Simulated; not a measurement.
# C₃H₂Se: an energy map over two coordinates

How does the energy of C₃H₂Se, SMILES C#CC=[Se] change over two coordinates at once? A grid of runs gives the map.

Computed with an electronic-structure code. Level: RKS wB97M-V/def2-SVP.

## 1. The starting structure

SMILES `C#CC=[Se]`, 6 atoms, charge 0, spin multiplicity 1.

Atoms are counted from 1 here; the program's logs count them from 0.

Bond lengths: C1–C2 1.231 Å, C1–H5 1.082 Å, C2–C3 1.405 Å, C3–Se4 1.789 Å, C3–H6 1.109 Å. Angles: C2–C1–H5 178.9°, C1–C2–C3 179.0°, C2–C3–Se4 124.7°, C2–C3–H6 115.8°, Se4–C3–H6 119.6°.

As a file:

```tsv
atom	x (Å)	y (Å)	z (Å)
C1	0.3831	1.3054	-0.8338
C2	0.1289	0.3048	-0.1631
C3	-0.1402	-0.8335	0.6157
Se4	-1.5640	-1.8958	0.4075
H5	0.5898	2.1814	-1.4336
H6	0.6024	-1.0623	1.4073
```

This geometry comes from a loose relaxation at PBE in a small basis, which is not shown.

## 2. The minimum at this level

File input.yaml:

```yaml
crystal:
  periodic: [false, false, false]
  atoms:
    - { symbol: C, position_ang: [0.383097, 1.305424, -0.833831] }
    - { symbol: C, position_ang: [0.128854, 0.304827, -0.163079] }
    - { symbol: C, position_ang: [-0.140152, -0.833491, 0.6157] }
    - { symbol: Se, position_ang: [-1.563978, -1.895848, 0.407509] }
    - { symbol: H, position_ang: [0.589798, 2.18144, -1.43364] }
    - { symbol: H, position_ang: [0.60238, -1.062343, 1.407342] }
basis:
  gaussian: { orbitals: def2-SVP }
hamiltonian:
  xc: { name: wB97M-V }
output:
  forces: true
relax:
  f_tol: 0.003
  max_steps: 120
```

Command:

```
$ dft run input.yaml --threads 1 --pin off --max-ram 2560MiB --backend cpu --events-out ev --progress --plain --runs-dir out
```

The log of the run, shortened:

```text
Warning: RAYON_NUM_THREADS=1 ignored (pool sized by the plan → 1); use --threads N
[...]
Functional definition: wB97M-V
[...]
  gx(w, u) = 1 - cx + cx01*u + cx10*w
  gss(w, u) = css00 + css04*u^4 + css10*w + css20*w^2 + css43*w^4*u^3
  gos(w, u) = cos00 + cos10*w + (cos20 + cos21*u)*w^2 + (cos60 + cos61*u)*w^6
[...]
      + integral(e_c_pw_mod_opposite_spin*gos(b97_w_opposite, b97_u_opposite)) + vv10(b, c)
934 factors; integrals over basis functions are off by at most 2.0e-4 eV
261 factors; integrals over basis functions are off by at most 4.2e-7 eV
[...]
mean field -68474.87894201 eV, -2516.4053871790 hartree, gradient 3.1e-5 eV, S^2 0.000000; 0 other end points of the search recorded, 0 dependent functions left out
[...]
reference -68474.87897539 eV, -2516.4053884057 hartree; 27, 27 occupied and 57, 57 virtual orbitals, 934 factors
relax step   1: F+E_penalty+E_count = -68474.87894201 eV  Δ(F+E_penalty+E_count) = +0.000e0 eV  max|allowed force component| = 1.783e0 eV/Å  Δτ_max = 0.0000 Å  (31 SCF iters, accepted)
[...]
relax step   3: F+E_penalty+E_count = -68474.91976292 eV  Δ(F+E_penalty+E_count) = -2.770e-3 eV  max|allowed force component| = 1.352e-1 eV/Å  Δτ_max = 0.0096 Å  (42 SCF iters, accepted)
[...]
relax step   5: F+E_penalty+E_count = -68474.89465326 eV  Δ(F+E_penalty+E_count) = +2.526e-2 eV  max|allowed force component| = 5.430e-1 eV/Å  Δτ_max = 0.0628 Å  (41 SCF iters, rejected (line search))
[...]
relax step   7: F+E_penalty+E_count = -68474.92044327 eV  Δ(F+E_penalty+E_count) = -1.189e-4 eV  max|allowed force component| = 1.707e-2 eV/Å  Δτ_max = 0.0027 Å  (31 SCF iters, accepted)
[...]
relax step   9: F+E_penalty+E_count = -68474.92047618 eV  Δ(F+E_penalty+E_count) = -2.678e-5 eV  max|allowed force component| = 3.094e-3 eV/Å  Δτ_max = 0.0021 Å  (28 SCF iters, accepted)
[...]
relax step  10: F+E_penalty+E_count = -68474.92047757 eV  Δ(F+E_penalty+E_count) = -1.388e-6 eV  max|allowed force component| = 1.748e-3 eV/Å  Δτ_max = 0.0004 Å  (25 SCF iters, accepted)
934 factors; integrals over basis functions are off by at most 2.1e-4 eV
261 factors; integrals over basis functions are off by at most 4.2e-7 eV
mean field -68474.92047757 eV, -2516.4069135824 hartree, gradient 1.7e-5 eV, S^2 0.000000; 1 other end points of the search recorded, 0 dependent functions left out
[...]
reference -68474.92051085 eV, -2516.4069148057 hartree; 27, 27 occupied and 57, 57 virtual orbitals, 934 factors
Total energy: -68474.92051085 eV, -2516.4069148057 hartree
Atom 0 at     0.378009     1.298105    -0.831503 Å, force    -0.000018     0.000667    -0.000598 eV/Å
Atom 1 at     0.130393     0.312562    -0.168807 Å, force    -0.000263    -0.001748     0.001301 eV/Å
Atom 2 at    -0.145874    -0.839408     0.616284 Å, force    -0.000285    -0.000729     0.000409 eV/Å
Atom 3 at    -1.543380    -1.879570     0.409708 Å, force     0.000514     0.000556    -0.000073 eV/Å
Atom 4 at     0.588432     2.169244    -1.424013 Å, force     0.000278     0.000948    -0.000598 eV/Å
Atom 5 at     0.592419    -1.060924     1.398333 Å, force    -0.000227     0.000305    -0.000442 eV/Å
Dipole moment:     0.247811     0.257325    -0.026978 e Å
```

Run time: 39 s. Hardware: 1 thread of AMD EPYC 9R45 (Zen 5), shared host; peak memory 0.26 GiB.

Energy and force along the way: (the energy doesn't fall at every step)

```tsv
step	energy from step 1 (eV)	largest force component (eV/Å)
1	0.0000	1.7834
2	-0.0381	0.4760
3	-0.0408	0.1352
4	-0.0410	0.0956
5	-0.0157	0.5430
6	-0.0414	0.0444
7	-0.0415	0.0171
8	-0.0415	0.0131
9	-0.0415	0.0031
10	-0.0415	0.0017
```

Bonds that changed most:

```tsv
bond	before (Å)	after (Å)	change (Å)
C3–Se4	1.789	1.754	-0.034
C1–C2	1.231	1.213	-0.018
C2–C3	1.405	1.421	+0.016
C3–H6	1.109	1.098	-0.011
C1–H5	1.082	1.074	-0.007
```

## 3. Plan of the scan

- angle C1–C2–C3 (carried through 180): 11 values from 140 to 220 °
- change of the bonds C2–C1, C2–C3, all alike: 11 values from −0.145 to 0.224 Å

Nothing else is relaxed (all other coordinates rigid). Energies count from the relaxed molecule at the same level. Points are written as (first, second).

Of the runs on the grid, 3 are shown in the steps below; the others differ only in the two coordinates.

## 4. Point (212°, 0.076 Å)

File input.yaml:

```yaml
crystal:
  periodic: [false, false, false]
  atoms:
    - { symbol: C, position_ang: [0.02798, 1.378985, -0.885889] }
    - { symbol: C, position_ang: [0.130393, 0.312562, -0.168807] }
    - { symbol: C, position_ang: [-0.561912, -0.783903, 0.579522] }
    - { symbol: Se, position_ang: [-2.113347, -1.472871, 0.136798] }
    - { symbol: H, position_ang: [-0.066374, 2.263947, -1.487693] }
    - { symbol: H, position_ang: [-0.027837, -1.156948, 1.463462] }
basis:
  gaussian: { orbitals: def2-SVP }
hamiltonian:
  xc: { name: wB97M-V }
output:
  forces: true
```

Command:

```
$ dft run input.yaml --threads 1 --pin off --max-ram 2560MiB --backend cpu --events-out ev --progress --plain --runs-dir out
```

The log of the run, shortened:

```text
Warning: RAYON_NUM_THREADS=1 ignored (pool sized by the plan → 1); use --threads N
[...]
Functional definition: wB97M-V
[...]
  gx(w, u) = 1 - cx + cx01*u + cx10*w
  gss(w, u) = css00 + css04*u^4 + css10*w + css20*w^2 + css43*w^4*u^3
  gos(w, u) = cos00 + cos10*w + (cos20 + cos21*u)*w^2 + (cos60 + cos61*u)*w^6
[...]
      + integral(e_c_pw_mod_opposite_spin*gos(b97_w_opposite, b97_u_opposite)) + vv10(b, c)
848 factors; integrals over basis functions are off by at most 1.4e-3 eV
181 factors; integrals over basis functions are off by at most 1.0e-5 eV
[...]
mean field -68474.26519138 eV, -2516.3828322594 hartree, gradient 6.8e-5 eV, S^2 0.000000; 0 other end points of the search recorded, 0 dependent functions left out
[...]
reference -68474.26522470 eV, -2516.3828334836 hartree; 27, 27 occupied and 57, 57 virtual orbitals, 848 factors
Total energy: -68474.26522470 eV, -2516.3828334836 hartree
Atom 0 at     0.027980     1.378985    -0.885889 Å, force     0.706297    -5.063556     3.391033 eV/Å
Atom 1 at     0.130393     0.312562    -0.168807 Å, force    -2.579460     3.747980    -2.613304 eV/Å
Atom 2 at    -0.561912    -0.783903     0.579522 Å, force     1.397585     1.070769    -0.685923 eV/Å
Atom 3 at    -2.113347    -1.472871     0.136798 Å, force     0.197356     0.119684    -0.012279 eV/Å
Atom 4 at    -0.066374     2.263947    -1.487693 Å, force     0.299691     0.106848    -0.043674 eV/Å
Atom 5 at    -0.027837    -1.156948     1.463462 Å, force    -0.021469     0.018275    -0.035853 eV/Å
Dipole moment:     0.127969     0.246827    -0.024439 e Å
```

Wall time 4.4 s (1 thread of AMD EPYC 9R45 (Zen 5), shared host); peak memory 0.23 GiB.

Energy on the map's scale: 63 kJ/mol.

## 5. The run at (180°, 0.003 Å)

File input.yaml:

```yaml
crystal:
  periodic: [false, false, false]
  atoms:
    - { symbol: C, position_ang: [0.371684, 1.301725, -0.833938] }
    - { symbol: C, position_ang: [0.130393, 0.312562, -0.168807] }
    - { symbol: C, position_ang: [-0.154588, -0.840482, 0.617028] }
    - { symbol: Se, position_ang: [-1.556425, -1.87388, 0.405904] }
    - { symbol: H, position_ang: [0.575967, 2.173866, -1.427121] }
    - { symbol: H, position_ang: [0.580081, -1.065558, 1.401471] }
basis:
  gaussian: { orbitals: def2-SVP }
hamiltonian:
  xc: { name: wB97M-V }
output:
  forces: true
```

Command:

```
$ dft run input.yaml --threads 1 --pin off --max-ram 2560MiB --backend cpu --events-out ev --progress --plain --runs-dir out
```

The log of the run, shortened:

```text
Warning: RAYON_NUM_THREADS=1 ignored (pool sized by the plan → 1); use --threads N
[...]
Functional definition: wB97M-V
[...]
  gx(w, u) = 1 - cx + cx01*u + cx10*w
  gss(w, u) = css00 + css04*u^4 + css10*w + css20*w^2 + css43*w^4*u^3
  gos(w, u) = cos00 + cos10*w + (cos20 + cos21*u)*w^2 + (cos60 + cos61*u)*w^6
[...]
      + integral(e_c_pw_mod_opposite_spin*gos(b97_w_opposite, b97_u_opposite)) + vv10(b, c)
850 factors; integrals over basis functions are off by at most 1.2e-3 eV
180 factors; integrals over basis functions are off by at most 1.1e-5 eV
[...]
mean field -68474.91967433 eV, -2516.4068840640 hartree, gradient 5.4e-5 eV, S^2 0.000000; 0 other end points of the search recorded, 0 dependent functions left out
[...]
reference -68474.91970762 eV, -2516.4068852873 hartree; 27, 27 occupied and 57, 57 virtual orbitals, 850 factors
Total energy: -68474.91970762 eV, -2516.4068852873 hartree
Atom 0 at     0.371684     1.301725    -0.833938 Å, force    -0.054914    -0.267973     0.179617 eV/Å
Atom 1 at     0.130393     0.312562    -0.168807 Å, force     0.002916     0.170592    -0.116527 eV/Å
Atom 2 at    -0.154588    -0.840482     0.617028 Å, force     0.040138     0.085038    -0.058663 eV/Å
Atom 3 at    -1.556425    -1.873880     0.405904 Å, force     0.005704     0.008148    -0.002243 eV/Å
Atom 4 at     0.575967     2.173866    -1.427121 Å, force     0.006426     0.001956    -0.000749 eV/Å
Atom 5 at     0.580081    -1.065558     1.401471 Å, force    -0.000269     0.002239    -0.001436 eV/Å
Dipole moment:     0.245052     0.255438    -0.026298 e Å
```

It took 3.9 s on 1 thread of AMD EPYC 9R45 (Zen 5), shared host; peak memory 0.23 GiB.

Energy on the map's scale: 0.08 kJ/mol.

## 6. Grid point (172°, 0.003 Å)

File input.yaml:

```yaml
crystal:
  periodic: [false, false, false]
  atoms:
    - { symbol: C, position_ang: [0.454245, 1.285348, -0.822925] }
    - { symbol: C, position_ang: [0.130393, 0.312562, -0.168807] }
    - { symbol: C, position_ang: [-0.05656, -0.854158, 0.626224] }
    - { symbol: Se, position_ang: [-1.40338, -1.967209, 0.46866] }
    - { symbol: H, position_ang: [0.731606, 2.143532, -1.406724] }
    - { symbol: H, position_ang: [0.719882, -1.035444, 1.381222] }
basis:
  gaussian: { orbitals: def2-SVP }
hamiltonian:
  xc: { name: wB97M-V }
output:
  forces: true
```

Command:

```
$ dft run input.yaml --threads 1 --pin off --max-ram 2560MiB --backend cpu --events-out ev --progress --plain --runs-dir out
```

The log of the run, shortened:

```text
Warning: RAYON_NUM_THREADS=1 ignored (pool sized by the plan → 1); use --threads N
[...]
Functional definition: wB97M-V
[...]
  gx(w, u) = 1 - cx + cx01*u + cx10*w
  gss(w, u) = css00 + css04*u^4 + css10*w + css20*w^2 + css43*w^4*u^3
  gos(w, u) = cos00 + cos10*w + (cos20 + cos21*u)*w^2 + (cos60 + cos61*u)*w^6
[...]
      + integral(e_c_pw_mod_opposite_spin*gos(b97_w_opposite, b97_u_opposite)) + vv10(b, c)
850 factors; integrals over basis functions are off by at most 1.1e-3 eV
180 factors; integrals over basis functions are off by at most 9.9e-6 eV
[...]
mean field -68474.90119870 eV, -2516.4062050972 hartree, gradient 3.7e-5 eV, S^2 0.000000; 0 other end points of the search recorded, 0 dependent functions left out
[...]
reference -68474.90123205 eV, -2516.4062063227 hartree; 27, 27 occupied and 57, 57 virtual orbitals, 850 factors
Total energy: -68474.90123205 eV, -2516.4062063227 hartree
Atom 0 at     0.454245     1.285348    -0.822925 Å, force    -0.187066    -0.204670     0.141784 eV/Å
Atom 1 at     0.130393     0.312562    -0.168807 Å, force     0.481669     0.089496    -0.020353 eV/Å
Atom 2 at    -0.056560    -0.854158     0.626224 Å, force    -0.251072     0.081364    -0.089312 eV/Å
Atom 3 at    -1.403380    -1.967209     0.468660 Å, force     0.004368    -0.013094     0.008257 eV/Å
Atom 4 at     0.731606     2.143532    -1.406724 Å, force    -0.062643     0.014516    -0.017383 eV/Å
Atom 5 at     0.719882    -1.035444     1.381222 Å, force     0.014744     0.032388    -0.022992 eV/Å
Dipole moment:     0.267780     0.265238    -0.030792 e Å
```

Run time: 4.2 s. Hardware: 1 thread of AMD EPYC 9R45 (Zen 5), shared host; peak memory 0.23 GiB.

On the map this point reads 1.9 kJ/mol.

## 7. All points together

121 points were computed. Energies in kJ/mol, from the relaxed molecule at the same level:

```tsv
change of the bonds C2–C1, C2–C3, all alike (Å) ↓, angle C1–C2–C3 (carried through 180) (°) →	140	148	156	164	172	180	188	196	204	212	220
0.224	261	255	251	247	245	244	245	247	250	255	262
0.187	204	196	189	185	182	181	182	185	189	196	205
0.150	152	142	134	129	126	125	126	129	135	143	154
0.113	109	97	87	81	77	75	77	81	88	98	111
0.076	76	61	50	43	38	36	38	43	51	63	79
0.040	56	39	27	18	12	11	13	19	28	42	60
0.003	52	33	18	8	2	0	3	9	20	36	56
−0.034	67	46	29	18	11	9	12	20	32	50	73
−0.071	107	83	65	52	44	42	45	54	68	88	113
−0.108	176	150	130	115	107	105	108	118	134	156	184
−0.145	281	252	230	215	205	203	207	218	236	259	290
```

The dipole moment (D) at each point:

| change of the bonds C2–C1, C2–C3, all alike (Å) ↓, angle C1–C2–C3 (carried through 180) (°) → | 140 | 148 | 156 | 164 | 172 | 180 | 188 | 196 | 204 | 212 | 220 |
| --- | --- | --- | --- | --- | --- | --- | --- | --- | --- | --- | --- |
| 0.224 | 2.01 | 1.77 | 1.55 | 1.35 | 1.18 | 1.03 | 0.91 | 0.83 | 0.80 | 0.83 | 0.91 |
| 0.187 | 2.10 | 1.87 | 1.66 | 1.46 | 1.30 | 1.16 | 1.05 | 0.97 | 0.94 | 0.96 | 1.03 |
| 0.150 | 2.20 | 1.97 | 1.76 | 1.57 | 1.41 | 1.28 | 1.18 | 1.11 | 1.08 | 1.09 | 1.15 |
| 0.113 | 2.29 | 2.06 | 1.86 | 1.68 | 1.52 | 1.40 | 1.30 | 1.24 | 1.21 | 1.22 | 1.27 |
| 0.076 | 2.38 | 2.16 | 1.95 | 1.78 | 1.63 | 1.50 | 1.41 | 1.36 | 1.33 | 1.34 | 1.39 |
| 0.040 | 2.47 | 2.25 | 2.04 | 1.87 | 1.72 | 1.61 | 1.52 | 1.47 | 1.45 | 1.46 | 1.50 |
| 0.003 | 2.56 | 2.34 | 2.13 | 1.96 | 1.82 | 1.70 | 1.62 | 1.58 | 1.56 | 1.57 | 1.62 |
| −0.034 | 2.66 | 2.43 | 2.22 | 2.05 | 1.91 | 1.80 | 1.73 | 1.68 | 1.67 | 1.69 | 1.74 |
| −0.071 | 2.75 | 2.52 | 2.31 | 2.14 | 2.00 | 1.89 | 1.82 | 1.79 | 1.78 | 1.81 | 1.86 |
| −0.108 | 2.85 | 2.61 | 2.40 | 2.23 | 2.09 | 1.99 | 1.92 | 1.89 | 1.89 | 1.92 | 1.99 |
| −0.145 | 2.96 | 2.71 | 2.49 | 2.32 | 2.18 | 2.08 | 2.02 | 1.99 | 2.00 | 2.04 | 2.12 |

On the same grid, largest force on an atom (eV/Å):

```tsv
change of the bonds C2–C1, C2–C3, all alike (Å) ↓, angle C1–C2–C3 (carried through 180) (°) →	140	148	156	164	172	180	188	196	204	212	220
0.224	12.7	13.0	13.3	13.5	13.6	13.6	13.6	13.5	13.3	13.0	12.7
0.187	11.5	11.9	12.2	12.4	12.5	12.5	12.5	12.3	12.1	11.9	11.5
0.150	10.1	10.4	10.7	10.9	11.0	11.0	11.0	10.9	10.7	10.4	10.1
0.113	8.2	8.5	8.8	9.0	9.1	9.2	9.1	9.0	8.8	8.5	8.2
0.076	5.8	6.2	6.4	6.7	6.8	6.8	6.8	6.6	6.4	6.1	5.8
0.040	3.7	3.5	3.6	3.8	3.9	4.0	3.9	3.8	3.6	3.5	3.7
0.003	1.8	1.6	1.3	0.9	0.5	0.3	0.6	1.0	1.3	1.6	1.7
−0.034	5.2	4.8	4.5	4.3	4.2	4.1	4.2	4.3	4.6	4.9	5.3
−0.071	10.7	10.3	10.0	9.7	9.6	9.6	9.6	9.8	10.0	10.3	10.7
−0.108	17.3	16.9	16.6	16.4	16.2	16.2	16.3	16.4	16.6	16.9	17.3
−0.145	25.3	24.9	24.6	24.4	24.3	24.2	24.3	24.4	24.7	25.0	25.3
```

## 8. Outcome

```
                       quantity                                                                          value
                   lowest point                                                   (180°, 0.003 Å), 0.08 kJ/mol
         highest computed point                                  (220°, −0.145 Å), 290 kJ/mol above the lowest
              dipole moment (D)  0.80 at (204°, 0.224 Å) to 2.96 at (140°, −0.145 Å); 1.70 at the lowest point
largest force on an atom (eV/Å)    0.3 at (180°, 0.003 Å) to 25.3 at (220°, −0.145 Å); 0.3 at the lowest point
        time for the whole task                                               9.5 min on 1 thread, shared host
```

In words: The lowest computed point is at (180°, 0.003 Å), 0.08 kJ/mol from the relaxed molecule at the same level. The grid is coarse, so the true minimum lies between grid points and may sit elsewhere than the lowest one. No other kind of well shows on this grid. The highest computed point, (220°, −0.145 Å), lies 290 kJ/mol above the lowest. Round the minimum the two coordinates are nearly uncoupled.
